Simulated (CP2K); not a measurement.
# PM6 run of Si2H2OF2 (SMILES F[Si]1(F)O[SiH2]1)

What is the vertical ionisation energy of Si2H2OF2 at PM6? 

The results are computed with CP2K 2026.2.

3 further runs of the same task are left out: 3 set aside as unsound or not needed.

## 1. The system as given

Si2H2OF2 has 7 atoms, charge 0, and is taken as a singlet. As SMILES, `F[Si]1(F)O[SiH2]1`. Geometry: relaxed at PBE0-D4/def2-TZVP.

Bond lengths: F1–Si2 1.578 Å, Si2–F3 1.578 Å, Si2–O4 1.648 Å, Si2–Si5 2.174 Å, O4–Si5 1.718 Å, Si5–H6 1.482 Å, Si5–H7 1.482 Å. Some angles: F1–Si2–F3 105.1°, F1–Si2–O4 114.7°, F1–Si2–Si5 127.3°, F3–Si2–O4 114.7°, F3–Si2–Si5 127.3°, O4–Si2–Si5 51.2°, Si2–O4–Si5 80.4°, Si2–Si5–O4 48.4°, Si2–Si5–H6 124.7°, Si2–Si5–H7 124.7°.

## 2. The energy at PM6

gas.inp

```
&GLOBAL
   PROJECT gas
   RUN_TYPE ENERGY
   PRINT_LEVEL MEDIUM
&END
&FORCE_EVAL
   METHOD QUICKSTEP
   &DFT
      &QS
         METHOD PM6
         EPS_DEFAULT 1.0E-10
         &SE
            &COULOMB
               CUTOFF [angstrom] 50
               RC_RANGE [angstrom] 0
            &END
            &EXCHANGE
               CUTOFF [angstrom] 50
               RC_RANGE [angstrom] 0
            &END
         &END
      &END
      &POISSON
         PERIODIC NONE
         POISSON_SOLVER ANALYTIC
      &END
      &SCF
         SCF_GUESS ATOMIC
         EPS_SCF 1.0E-06
         MAX_SCF 30
         &OT
            MINIMIZER DIIS
            PRECONDITIONER FULL_ALL
         &END
         &OUTER_SCF
            EPS_SCF 1.0E-06
            MAX_SCF 5
         &END
      &END
      &PRINT
         &MOMENTS
            PERIODIC F
            REFERENCE COM
            MAX_MOMENT 1
         &END
         &MO_CUBES
            NLUMO 3
            NHOMO -1
            WRITE_CUBE F
         &END
         &HIRSHFELD OFF
         &END
      &END
   &END
   &SUBSYS
      &CELL
         ABC 13.9 16.5 15.2
         PERIODIC NONE
      &END
      &COORD
         SCALED T
         F    0.51970144   0.40530303   0.60655592
         Si   0.49191007   0.44082424   0.51354934
         F    0.47521223   0.36433939   0.45307566
         O    0.56857194   0.50772727   0.47393092
         Si   0.46725540   0.56716364   0.47980592
         H    0.47462950   0.63566061   0.54249013
         H    0.43142806   0.59590303   0.39344408
      &END
   &END
&END
```

The run is started by

```
$ OMP_NUM_THREADS=1 cp2k.psmp -i gas.inp > gas.out 2>&1
```

Standard output:

```text
CP2K| version string:                                       CP2K version 2026.2
[...]
 GLOBAL| Method name                                                        CP2K
[...]
 GLOBAL| Run type                                                         ENERGY
[...]
                             - Atoms:                                          7
[...]
                             - Spherical basis functions:                     32
[...]
 Number of electrons:                                                         30
[...]
     1 OT DIIS     0.15E+00    0.0     0.41138616       -46.4980102242 -4.65E+01
[...]
    11 OT DIIS     0.15E+00    0.0     0.00000048       -51.8714818954 -3.02E-10
  *** SCF run converged in    11 steps ***
  Core-core repulsion energy [eV]:                           1789.93918397713924
  Core Hamiltonian energy [eV]:                             -2370.97059835663958
  Two-electron integral energy [eV]:                        -1660.92678137116536
  Electronic energy [eV]:                                   -3201.43398904222204
  Total energy [eV]:                                        -1411.49480506508303
  Atomic reference energy [eV]:                              1400.93303774049127
  Heat of formation [kcal/mol]:                              -243.56015987536145
[...]
 SE_DIPOLE| Moment [Debye]          2.11259469      -2.99779786       0.30817762
 SE_DIPOLE| Derivative [a.u.]       0.00000000       0.00000000       0.00000000
 *** WARNING in qs_scf_post_se.F:140 :: Printing of MO cube files not ***
 *** implemented for Semi-Empirical method.                           ***
 ENERGY| Total FORCE_EVAL ( QS ) energy [hartree]            -51.871481895434663
[...]
```

Run time: 0.44 s. Hardware: 1 thread of Arm Neoverse V2, shared host.

## 3. The doublet cation

qs.inp

```
&FORCE_EVAL
  METHOD QS
  &DFT
    CHARGE 1
    MULTIPLICITY 2
    SPIN_POLARIZED T
    &QS
      METHOD PM6
      EPS_DEFAULT 1.0E-10
      &SE
        &COULOMB
          CUTOFF [angstrom] 50
          RC_RANGE [angstrom] 0
        &END COULOMB
        &EXCHANGE
          CUTOFF [angstrom] 50
          RC_RANGE [angstrom] 0
        &END EXCHANGE
      &END SE
    &END QS
    &POISSON
      PERIODIC NONE
      POISSON_SOLVER ANALYTIC
    &END POISSON
    &SCF
      SCF_GUESS ATOMIC
      EPS_SCF 1.0E-06
      MAX_SCF 30
      &OT
        MINIMIZER DIIS
        PRECONDITIONER FULL_ALL
      &END OT
      &OUTER_SCF
        EPS_SCF 1.0E-06
        MAX_SCF 5
      &END OUTER_SCF
    &END SCF
    &PRINT
      &MOMENTS
        PERIODIC F
        REFERENCE COM
        MAX_MOMENT 1
      &END MOMENTS
      &MO_CUBES
        NLUMO 3
        NHOMO -1
        WRITE_CUBE F
      &END MO_CUBES
      &HIRSHFELD OFF
      &END HIRSHFELD
    &END PRINT
  &END DFT
  &SUBSYS
    &CELL
      ABC 13.9 16.5 15.2
      PERIODIC NONE
    &END CELL
    &COORD
      SCALED T
      F    0.51970144   0.40530303   0.60655592
      Si   0.49191007   0.44082424   0.51354934
      F    0.47521223   0.36433939   0.45307566
      O    0.56857194   0.50772727   0.47393092
      Si   0.46725540   0.56716364   0.47980592
      H    0.47462950   0.63566061   0.54249013
      H    0.43142806   0.59590303   0.39344408
    &END COORD
  &END SUBSYS
&END FORCE_EVAL

&GLOBAL
  PROJECT qs
  RUN_TYPE ENERGY
  PRINT_LEVEL MEDIUM
&END GLOBAL
```

The run is started by

```
$ OMP_NUM_THREADS=1 cp2k.psmp -i qs.inp > qs.out 2>&1
```

Standard output:

```text
CP2K| version string:                                       CP2K version 2026.2
[...]
 GLOBAL| Method name                                                        CP2K
[...]
 GLOBAL| Run type                                                         ENERGY
[...]
                             - Atoms:                                          7
[...]
                             - Spherical basis functions:                     32
[...]
 Number of electrons:                                                         15
[...]
     1 OT DIIS     0.15E+00    0.0     0.21783599       -45.9571537728 -4.60E+01
[...]
     9 OT DIIS     0.15E+00    0.0     0.00000051       -51.5508409644 -4.45E-10
  *** SCF run converged in     9 steps ***
  Core-core repulsion energy [eV]:                           1789.93918397713924
  Core Hamiltonian energy [eV]:                             -2338.04762546433994
  Two-electron integral energy [eV]:                        -1709.32256024526851
  Electronic energy [eV]:                                   -3192.70890558697420
  Total energy [eV]:                                        -1402.76972160983496
  Atomic reference energy [eV]:                              1400.93303774049127
  Heat of formation [kcal/mol]:                               -42.35493957685082
[...]
 SE_DIPOLE| Moment [Debye]          4.20183859      -5.41945936       0.45591307
 SE_DIPOLE| Derivative [a.u.]       0.00000000       0.00000000       0.00000000
 *** WARNING in qs_scf_post_se.F:140 :: Printing of MO cube files not ***
 *** implemented for Semi-Empirical method.                           ***
 ENERGY| Total FORCE_EVAL ( QS ) energy [hartree]            -51.550840964372796
[...]
```

Run time: 0.66 s. Hardware: 1 thread of Arm Neoverse V2, shared host.

## 4. Outcome

Level: PM6.

| quantity | value |
| --- | --- |
| singlet Si2H2OF2: total energy | -51.87148 Eh |
| singlet Si2H2OF2: dipole moment | 3.68 D |
| singlet Si2H2OF2: heat of formation | -243.6 kcal/mol |
| doublet cation: total energy | -51.55084 Eh |
| doublet cation: heat of formation | -42.4 kcal/mol |
| vertical ionisation energy (to the doublet cation) | 8.725 eV |

In words: Removing an electron at fixed nuclei costs 8.73 eV (201 kcal/mol).
